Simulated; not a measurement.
# YSb: the cell at several levels of theory

How does the equilibrium cell of YSb in the zincblende structure depend on the functional? It is relaxed with PBE, r2SCAN, PBEsol, LDA and HSE06. This is a trial cell built on a prototype, not taken from a measured structure, and it needn't be the compound's ground state.

Program: an electronic-structure code. PAW datasets, plane waves, zero pressure. Spin-unpolarised throughout. Whether this structure exists isn't addressed.

**1. The structure to begin with**

It is cubic, F-43m (No. 216); conventional cell a = 7.425 Å, 51.18 Å³ an atom. Near Y stand 4 Sb at 3.22 Å; near Sb stand 4 Y at 3.22 Å.

Structure file:

```xyz
2
Lattice="0.0000 3.7127 3.7127 3.7127 0.0000 3.7127 3.7127 3.7127 0.0000" Properties=species:S:1:pos:R:3 pbc="T T T"
Y     0.0000    0.0000    0.0000
Sb    1.8564    1.8564    1.8564
```

**2. Relaxation with PBE**

Contents of input.yaml:

```yaml
crystal:
  lattice:
    - [0.0, 3.7127086411, 3.7127086411]
    - [3.7127086411, 0.0, 3.7127086411]
    - [3.7127086411, 3.7127086411, 0.0]
  atoms:
    - { symbol: "Y", position: [0.0, 0.0, 0.0] }
    - { symbol: Sb, position: [0.25, 0.25, 0.25] }
kpoints:
  mp_grid: { grid: [6, 6, 6] }
hamiltonian:
  xc: pbe
scf:
  occupations: { method: fermi_dirac, width: 0.02 }
relax:
  f_tol: 0.005
  cell: {}
```

On the command line:

```console
$ dft run input.yaml --threads 2 --pin off --max-ram 2211MiB --backend cpu --events-out ev --progress --plain --runs-dir out
```

Log:

```text
Warning: RAYON_NUM_THREADS=2 ignored (pool sized by the plan → 2); use --threads N
Engine: dft, aarch64-unknown-linux-gnu
Pseudopotentials: kind: paw
Pseudopotential: Y, paw, valence charge 11, recommended cutoff 420 eV (normal), Y.paw
Pseudopotential: Sb, paw, valence charge 15, recommended cutoff 420 eV (normal), Sb.paw
Functional definition: PBE
  parameter kappa = 0.804
  parameter beta = 0.06672455060314922
  exchange = pbe_x(kappa = kappa, mu = beta*pi^2/3)
  correlation = pbe_c(beta = beta)
Crystal: 2 atoms, lattice volume = 102.353 Å³
Basis set: ecut = 420 eV, 1989 PW (Γ), exchange–correlation on 72×72×72 points (8 copies of the dense FFT grid, shifted against one another)
Bands: 17, of which v1, the nominal top of the filled ones, is band 13 counted from 1 (12 counted from 0)
Symmetry: 24 space group operations
Space group: F-43m (ITA 216), of the structure as read, at distance tolerance 4.7e-5 Å
k-points: 16 of 216 (time reversal used)
Non-local potential: Y, projectors of the file, l = 0: 3, l = 1: 2, l = 2: 2, l = 3: 1
Non-local potential: Sb, projectors of the file, l = 0: 2, l = 1: 2, l = 2: 2, l = 3: 2
PAW form: soft (Blöchl's): semilocal exchange-correlation on the pseudo side does not see the compensation charge
PAW one-centre angular grid: Y, 590 points (default); XC on 64 Gauss nodes
PAW one-centre angular grid: Sb, 590 points (default); XC on 64 Gauss nodes
Initial density: superposition of atomic densities (neutral atoms: chi_scale 0, normalization atom), corrected by the library's trained network
Initial wavefunctions: pseudopotential atomic-orbital guess
Functional: x = pbe(κ = 0.804, μ = 0.2195149727645171), c = pbe(β = 0.06672455060314922)
SCF iter   1: F=—  HF=-10334.098775 eV  |F-HF|=—  |Δ(HF+E_count)|=         —  Δρ=2.70e-3  dr2=1.79e-2  ethr=1.77e-3  ⟨swp⟩=6.0  Hψ=1366  notcnv=0
preconditioner: auto → none  [insulator: Δε(μ)=1.637 eV  Ē_g=4.995 eV  σ=0.020 eV  W_gap=1.00  n_scr=14 (ndim 8)  ℏωp=10.4 eV  f_vac=0.115  D(μ)=0.00/eV (n_scr^D=0)  ε∞_Penn≈5.3]
SCF iter   2: F=—  HF=-10334.098123 eV  |F-HF|=—  |Δ(HF+E_count)|=   6.52e-4  Δρ=1.59e-3  dr2=5.76e-3  ethr=6.89e-5  ⟨swp⟩=3.6  Hψ=656  notcnv=0
SCF iter   3: F=—  HF=-10334.096707 eV  |F-HF|=—  |Δ(HF+E_count)|=   1.42e-3  Δρ=6.67e-4  dr2=2.11e-4  ethr=2.21e-5  ⟨swp⟩=2.1  Hψ=400  notcnv=0
SCF iter   4: F=—  HF=-10334.097027 eV  |F-HF|=—  |Δ(HF+E_count)|=   3.20e-4  Δρ=8.28e-5  dr2=9.75e-6  ethr=8.12e-7  ⟨swp⟩=3.0  Hψ=501  notcnv=0
SCF iter   5: F=—  HF=-10334.097025 eV  |F-HF|=—  |Δ(HF+E_count)|=   2.11e-6  Δρ=2.70e-5  dr2=5.13e-7  ethr=3.75e-8  ⟨swp⟩=2.0  Hψ=464  notcnv=0
SCF iter   6: F=—  HF=-10334.097025 eV  |F-HF|=—  |Δ(HF+E_count)|=   2.86e-7  Δρ=1.00e-5  dr2=1.10e-7  ethr=3.85e-10  ⟨swp⟩=5.0  Hψ=1004  notcnv=0
SCF iter   7: F=-10334.097025 eV  HF=-10334.097025 eV  |F-HF|=5.64e-10  |Δ(HF+E_count)|=   2.51e-8  Δρ=2.08e-6  dr2=4.64e-9  ethr=3.85e-10  ⟨swp⟩=4.0  Hψ=816  notcnv=0
SCF 1 converged in 7 iterations: F = -10334.097025 eV  dr2 = 4.64e-9
relax step   1: F+E_penalty+E_count = -10334.09702489 eV  Δ(F+E_penalty+E_count) = +0.000e0 eV  max|allowed force component| = 1.318e-16 eV/Å  Δτ_max = 0.0000 Å  P = -5.008 GPa  Ω = 102.353 Å³  (7 SCF iters, dr2 threshold 1.00e-7 eV, accepted)
Crystal: 2 atoms, lattice volume = 88.102 Å³
Basis set: ecut = 420 eV, 1759 PW (Γ), exchange–correlation on 72×72×72 points (8 copies of the dense FFT grid, shifted against one another)
Initial density: handed on by an earlier stage of this run
Initial wavefunctions: those handed on with the density
iter 1 solved again at ethr=1.19e-4 eV; its pass at ethr=3.10e-3 eV (dr2=3.09e-2 eV) is discarded
SCF iter   1: F=—  HF=-10334.420899 eV  |F-HF|=—  |Δ(HF+E_count)|=         —  Δρ=4.08e-3  dr2=3.14e-2  ethr=1.19e-4  ⟨swp⟩=1.6  Hψ=1935  notcnv=0
preconditioner: auto → none  [insulator: Δε(μ)=1.449 eV  Ē_g=5.259 eV  σ=0.020 eV  W_gap=1.00  n_scr=14 (ndim 8)  ℏωp=11.2 eV  f_vac=0.037  D(μ)=0.00/eV (n_scr^D=0)  ε∞_Penn≈5.5]
SCF iter   2: F=—  HF=-10334.415123 eV  |F-HF|=—  |Δ(HF+E_count)|=   5.78e-3  Δρ=1.96e-3  dr2=5.99e-3  ethr=1.19e-4  ⟨swp⟩=3.0  Hψ=488  notcnv=0
SCF iter   3: F=—  HF=-10334.414529 eV  |F-HF|=—  |Δ(HF+E_count)|=   5.93e-4  Δρ=8.96e-4  dr2=7.57e-4  ethr=2.30e-5  ⟨swp⟩=2.2  Hψ=398  notcnv=0
SCF iter   4: F=—  HF=-10334.414792 eV  |F-HF|=—  |Δ(HF+E_count)|=   2.63e-4  Δρ=3.28e-4  dr2=1.09e-4  ethr=2.91e-6  ⟨swp⟩=2.0  Hψ=316  notcnv=0
SCF iter   5: F=—  HF=-10334.414845 eV  |F-HF|=—  |Δ(HF+E_count)|=   5.32e-5  Δρ=5.73e-5  dr2=3.53e-6  ethr=4.19e-7  ⟨swp⟩=2.0  Hψ=336  notcnv=0
SCF iter   6: F=-10334.414849 eV  HF=-10334.414849 eV  |F-HF|=8.10e-8  |Δ(HF+E_count)|=   3.44e-6  Δρ=7.87e-6  dr2=4.56e-8  ethr=7.69e-10  ⟨swp⟩=3.8  Hψ=1234  notcnv=0
SCF 2 converged in 6 iterations: F = -10334.414849 eV  dr2 = 4.56e-8
relax step   2: F+E_penalty+E_count = -10334.41484886 eV  Δ(F+E_penalty+E_count) = -3.178e-1 eV  max|allowed force component| = 3.643e-17 eV/Å  Δτ_max = 0.0000 Å  P = -1.639 GPa  Ω = 88.102 Å³  energy of the carried Pulay correction = +8.994e-4 eV  (6 SCF iters, dr2 threshold 2.00e-7 eV, accepted)
Crystal: 2 atoms, lattice volume = 82.526 Å³
Basis set: ecut = 420 eV, 1639 PW (Γ), exchange–correlation on 72×72×72 points (8 copies of the dense FFT grid, shifted against one another)
iter 1 solved again at ethr=2.61e-5 eV; its pass at ethr=3.10e-3 eV (dr2=6.78e-3 eV) is discarded
SCF iter   1: F=—  HF=-10334.435607 eV  |F-HF|=—  |Δ(HF+E_count)|=         —  Δρ=1.96e-3  dr2=6.96e-3  ethr=2.61e-5  ⟨swp⟩=1.8  Hψ=1825  notcnv=0
preconditioner: auto → none  [insulator: Δε(μ)=1.417 eV  Ē_g=5.492 eV  σ=0.020 eV  W_gap=1.00  n_scr=14 (ndim 8)  ℏωp=11.6 eV  f_vac=0.036  D(μ)=0.00/eV (n_scr^D=0)  ε∞_Penn≈5.4]
SCF iter   2: F=—  HF=-10334.434203 eV  |F-HF|=—  |Δ(HF+E_count)|=   1.40e-3  Δρ=9.24e-4  dr2=1.11e-3  ethr=2.61e-5  ⟨swp⟩=2.8  Hψ=467  notcnv=0
SCF iter   3: F=—  HF=-10334.434120 eV  |F-HF|=—  |Δ(HF+E_count)|=   8.31e-5  Δρ=4.21e-4  dr2=1.55e-4  ethr=4.27e-6  ⟨swp⟩=2.1  Hψ=348  notcnv=0
SCF iter   4: F=—  HF=-10334.434176 eV  |F-HF|=—  |Δ(HF+E_count)|=   5.60e-5  Δρ=1.55e-4  dr2=2.40e-5  ethr=5.96e-7  ⟨swp⟩=2.2  Hψ=364  notcnv=0
SCF iter   5: F=—  HF=-10334.434185 eV  |F-HF|=—  |Δ(HF+E_count)|=   9.01e-6  Δρ=3.09e-5  dr2=8.80e-7  ethr=9.24e-8  ⟨swp⟩=2.0  Hψ=336  notcnv=0
SCF iter   6: F=-10334.434186 eV  HF=-10334.434186 eV  |F-HF|=1.17e-8  |Δ(HF+E_count)|=   8.60e-7  Δρ=3.88e-6  dr2=8.50e-9  ethr=7.69e-10  ⟨swp⟩=5.0  Hψ=921  notcnv=0
SCF 3 converged in 6 iterations: F = -10334.434186 eV  dr2 = 8.50e-9
relax step   3: F+E_penalty+E_count = -10334.43418598 eV  Δ(F+E_penalty+E_count) = -1.934e-2 eV  max|allowed force component| = 8.211e-17 eV/Å  Δτ_max = 0.0000 Å  P = +0.676 GPa  Ω = 82.526 Å³  energy of the carried Pulay correction = +1.289e-3 eV  (6 SCF iters, dr2 threshold 2.00e-7 eV, accepted)
Crystal: 2 atoms, lattice volume = 84.039 Å³
iter 1 solved again at ethr=2.20e-6 eV; its pass at ethr=3.10e-3 eV (dr2=5.72e-4 eV) is discarded
SCF iter   1: F=—  HF=-10334.437200 eV  |F-HF|=—  |Δ(HF+E_count)|=         —  Δρ=5.61e-4  dr2=5.91e-4  ethr=2.20e-6  ⟨swp⟩=2.1  Hψ=1918  notcnv=0
preconditioner: auto → none  [insulator: Δε(μ)=1.474 eV  Ē_g=5.495 eV  σ=0.020 eV  W_gap=1.00  n_scr=14 (ndim 8)  ℏωp=11.5 eV  f_vac=0.056  D(μ)=0.00/eV (n_scr^D=0)  ε∞_Penn≈5.3]
SCF iter   2: F=—  HF=-10334.437087 eV  |F-HF|=—  |Δ(HF+E_count)|=   1.13e-4  Δρ=2.68e-4  dr2=1.02e-4  ethr=2.20e-6  ⟨swp⟩=2.0  Hψ=441  notcnv=0
SCF iter   3: F=—  HF=-10334.437078 eV  |F-HF|=—  |Δ(HF+E_count)|=   9.75e-6  Δρ=1.22e-4  dr2=1.38e-5  ethr=3.92e-7  ⟨swp⟩=2.2  Hψ=363  notcnv=0
SCF iter   4: F=—  HF=-10334.437083 eV  |F-HF|=—  |Δ(HF+E_count)|=   5.51e-6  Δρ=3.99e-5  dr2=1.54e-6  ethr=5.31e-8  ⟨swp⟩=2.0  Hψ=320  notcnv=0
SCF iter   5: F=-10334.437084 eV  HF=-10334.437084 eV  |F-HF|=5.20e-8  |Δ(HF+E_count)|=   7.11e-7  Δρ=7.74e-6  dr2=4.74e-8  ethr=7.69e-10  ⟨swp⟩=3.0  Hψ=1078  notcnv=0
SCF 4 converged in 5 iterations: F = -10334.437084 eV  dr2 = 4.74e-8
relax step   4: F+E_penalty+E_count = -10334.43708394 eV  Δ(F+E_penalty+E_count) = -2.898e-3 eV  max|allowed force component| = 1.006e-16 eV/Å  Δτ_max = 0.0000 Å  P = -0.029 GPa  Ω = 84.039 Å³  energy of the carried Pulay correction = +1.181e-3 eV  (5 SCF iters, dr2 threshold 2.00e-7 eV, accepted)
Initial wavefunctions: pseudopotential atomic-orbital guess (no wavefunctions were taken with the density)
iter 1 solved again at ethr=7.32e-7 eV; its pass at ethr=3.10e-3 eV (dr2=1.90e-4 eV) is discarded
SCF iter   1: F=—  HF=-10334.435908 eV  |F-HF|=—  |Δ(HF+E_count)|=         —  Δρ=1.02e-4  dr2=9.05e-7  ethr=7.32e-7  ⟨swp⟩=3.1  Hψ=2051  notcnv=0
preconditioner: auto → none  [insulator: Δε(μ)=1.465 eV  Ē_g=5.482 eV  σ=0.020 eV  W_gap=1.00  n_scr=14 (ndim 8)  ℏωp=11.5 eV  f_vac=0.053  D(μ)=0.00/eV (n_scr^D=0)  ε∞_Penn≈5.4]
SCF iter   2: F=—  HF=-10334.435908 eV  |F-HF|=—  |Δ(HF+E_count)|=   1.86e-7  Δρ=5.13e-5  dr2=2.34e-7  ethr=3.48e-9  ⟨swp⟩=2.0  Hψ=423  notcnv=0
SCF iter   3: F=—  HF=-10334.435909 eV  |F-HF|=—  |Δ(HF+E_count)|=   1.01e-6  Δρ=5.11e-6  dr2=3.69e-8  ethr=8.98e-10  ⟨swp⟩=2.0  Hψ=464  notcnv=0
SCF iter   4: F=—  HF=-10334.435909 eV  |F-HF|=—  |Δ(HF+E_count)|=   9.85e-9  Δρ=1.80e-6  dr2=1.33e-9  ethr=1.42e-10  ⟨swp⟩=2.9  Hψ=462  notcnv=0
SCF iter   5: F=—  HF=-10334.435909 eV  |F-HF|=—  |Δ(HF+E_count)|=   1.10e-9  Δρ=3.63e-7  dr2=1.72e-10  ethr=5.10e-12  ⟨swp⟩=3.0  Hψ=480  notcnv=0
SCF iter   6: F=-10334.435909 eV  HF=-10334.435909 eV  |F-HF|=3.64e-12  |Δ(HF+E_count)|=  2.73e-11  Δρ=9.64e-8  dr2=7.33e-12  ethr=1.00e-12  ⟨swp⟩=4.0  Hψ=1298  notcnv=0
SCF 5 converged in 6 iterations: F = -10334.435909 eV  dr2 = 7.33e-12
relax step   5: F+E_penalty+E_count = -10334.43590904 eV  Δ(F+E_penalty+E_count) = +1.175e-3 eV  max|allowed force component| = 9.368e-17 eV/Å  Δτ_max = 0.0000 Å  P = -0.033 GPa  Ω = 84.039 Å³  stress off target by 3.31e-2 GPa  SCF on the basis re-selected at this cell (its energy is not comparable with the rows above)  (6 SCF iters)
basis re-selected at this cell: Δ(F+E_penalty+E_count) = +1.175e-3 eV, ΔP = -0.004 GPa vs the last step (what re-selecting the basis moved, of the pressure what is left beyond the Pulay correction that the steps carried, after the strain that the cell walked since its last selection, with what the two solves' SCF thresholds leave and, on support functions, any second-order correction that the steps lacked; it is no measure of the basis error at this ecutwfc). This SCF's stress stands 3.31e-2 GPa from its target on what of the cell is left free (relax.cell.stress_tol is 5.00e-2 GPa) and its largest allowed force component is 9.37e-17 eV/Å (relax.f_tol is 5.00e-3 eV/Å): within both
SCF converged after 6 iterations
Free energy (F): -10334.435909 eV
Harris-Foulkes:  -10334.435909 eV  (|F-HF|=3.64e-12)
Internal energy: -10334.435909 eV  (E = F + TS)
E sigma→0 (E₀):  -10334.435909 eV
Fermi energy:    5.840970 eV
--- Per-component energies (eV) ---
  E_band       = -372.358100
  E_kinetic    = 511.255878
  E_local      = -2805.886137  (includes V_loc(G=0)·N_el)
  E_nonlocal   = 413.175443
  E_hartree    = 1177.240472
  E_xc         = -311.193719
  E_vxc        = -294.550932  (∫ρ·V_xc dr)
  E_paw        = -7402.356311  (= ΣΔE_a)
  E_vpaw       = -550.833261  (= ΣTr[D̂ρ^β])
  E_aug_tail   = 0.000001  (compensation charges beyond the density's cutoff)
  E_ewald      = -1916.671536
  E_smearing   = -0.000000  (= −TS)
  E_closure    = 0.000000  (closes the sum)
  Σ components = -10334.435909   (vs F -10334.435909, Δ=0.00e0)
--- Forces (eV/Å), atoms counted from 1 ---
  atom   1  Y     -0.00000000    -0.00000000    -0.00000000
  atom   2  Sb     0.00000000     0.00000000     0.00000000
  max |Σ_I F_I| component: 1.27e-16 eV/Å
--- Stress (GPa, compression-positive) ---
       -0.033082      -0.000000      -0.000000
       -0.000000      -0.033082       0.000000
       -0.000000       0.000000      -0.033082
  P = ⅓ Tr σ = -0.0331 GPa (-0.331 kbar)
--- Relaxed structure (4 steps of the walk, 4 accepted, 1 SCFs on fresh bases) ---
  F+E_penalty+E_count = -10334.43590904 eV   max|allowed force component| = 9.368e-17 eV/Å   (the final SCF, on the basis selected at the relaxed cell)
  cell:  # Å, volume = 84.0393 Å³
    - [2.3188029649679485e-33, 3.4765685996242612, 3.4765685996242612]
    - [3.4765685996242612, 3.7917112846493953e-34, 3.4765685996242612]
    - [3.4765685996242612, 3.4765685996242612, 7.167395269064966e-34]
  atoms:
    - { symbol: Y, position: [5.835823375554996e-35, 4.106690523538705e-35, 9.726372292591663e-35] }
    - { symbol: Sb, position: [0.25000000000000006, 0.25000000000000006, 0.25000000000000006] }
```

Wall time 6.6 s (2 threads of Arm Neoverse V1, shared host); peak memory 0.37 GiB.

The steps:

```csv
step,energy change (meV/atom),largest force (eV/Å),pressure (GPa),volume (Å³/atom)
1,0.0,0.0000,-5.01,51.177
2,-158.9,0.0000,-1.64,44.051
3,-168.6,0.0000,0.68,41.263
4,-170.0,0.0000,-0.03,42.020
5,-169.4,0.0000,-0.03,42.020
```

Step 5 solves the same cell on a plane-wave basis chosen anew, so the energy can jump there without a move.

The table lists every geometry solved, with passes on a fresh basis, whose energies don't compare exactly with the rows above.

|  | before | after | change |
| --- | --- | --- | --- |
| a (Å) | 7.425 | 6.953 | -6.36 % |
| volume (Å³/atom) | 51.177 | 42.020 | -17.89 % |
| shortest distance (Å) | 3.215 | 3.011 | -6.36 % |
| space group | F-43m | F-43m | same |

**3. r2SCAN: cell and atoms**

Start: the result of step 2.

Contents of input.yaml:

```yaml
crystal:
  lattice:
    - [0.0, 3.4765685996, 3.4765685996]
    - [3.4765685996, 0.0, 3.4765685996]
    - [3.4765685996, 3.4765685996, 0.0]
  atoms:
    - { symbol: "Y", position: [0.0, 0.0, 0.0] }
    - { symbol: Sb, position: [0.25, 0.25, 0.25] }
kpoints:
  mp_grid: { grid: [6, 6, 6] }
hamiltonian:
  xc: r2scan
scf:
  occupations: { method: fermi_dirac, width: 0.02 }
relax:
  f_tol: 0.005
  cell: {}
```

On the command line:

```console
$ dft run input.yaml --threads 2 --pin off --max-ram 2211MiB --backend cpu --events-out ev --progress --plain --runs-dir out
```

Log (excerpt; [...] marks lines left out):

```text
Warning: RAYON_NUM_THREADS=2 ignored (pool sized by the plan → 2); use --threads N
[...]
[... 1 set-up line as earlier in the session ...]
Pseudopotential: Y, paw, valence charge 11, recommended cutoff 500 eV (meta_gga), Y.paw
Pseudopotential: Sb, paw, valence charge 15, recommended cutoff 500 eV (meta_gga), Sb.paw
Functional definition: r2SCAN
[...]
Crystal: 2 atoms, lattice volume = 84.039 Å³
[...]
  cell:  # Å, volume = 83.4382 Å³
    - [-1.783380211513454e-34, 3.4682596666328083, 3.4682596666328083]
    - [3.4682596666328083, 2.649593457105707e-33, 3.4682596666328083]
    - [3.4682596666328083, 3.4682596666328083, 6.547553062270835e-33]
  atoms:
    - { symbol: Y, position: [-8.852048992569432e-34, 9.867668694454842e-34, 1.0444725343253372e-33] }
    - { symbol: Sb, position: [0.24999999999999997, 0.24999999999999997, 0.24999999999999997] }
```

It took 10 s on 2 threads of Arm Neoverse V1, shared host; peak memory 0.54 GiB.

The path of the relaxation:

| step | energy change (meV/atom) | largest force (eV/Å) | pressure (GPa) | volume (Å³/atom) |
| --- | --- | --- | --- | --- |
| 1 | 0.0 | 0.0000 | -0.29 | 42.020 |
| 2 | -0.2 | 0.0000 | 0.15 | 41.560 |
| 3 | -0.3 | 0.0000 | 0.00 | 41.719 |
| 4 | -0.3 | 0.0000 | 0.00 | 41.719 |

The table lists every geometry solved, with passes on a fresh basis, whose energies don't compare exactly with the rows above.

|  | before | after | change |
| --- | --- | --- | --- |
| a (Å) | 6.953 | 6.937 | -0.24 % |
| volume (Å³/atom) | 42.020 | 41.719 | -0.72 % |
| shortest distance (Å) | 3.011 | 3.004 | -0.24 % |
| space group | F-43m | F-43m | same |

(Continued in part 2 of 3.)
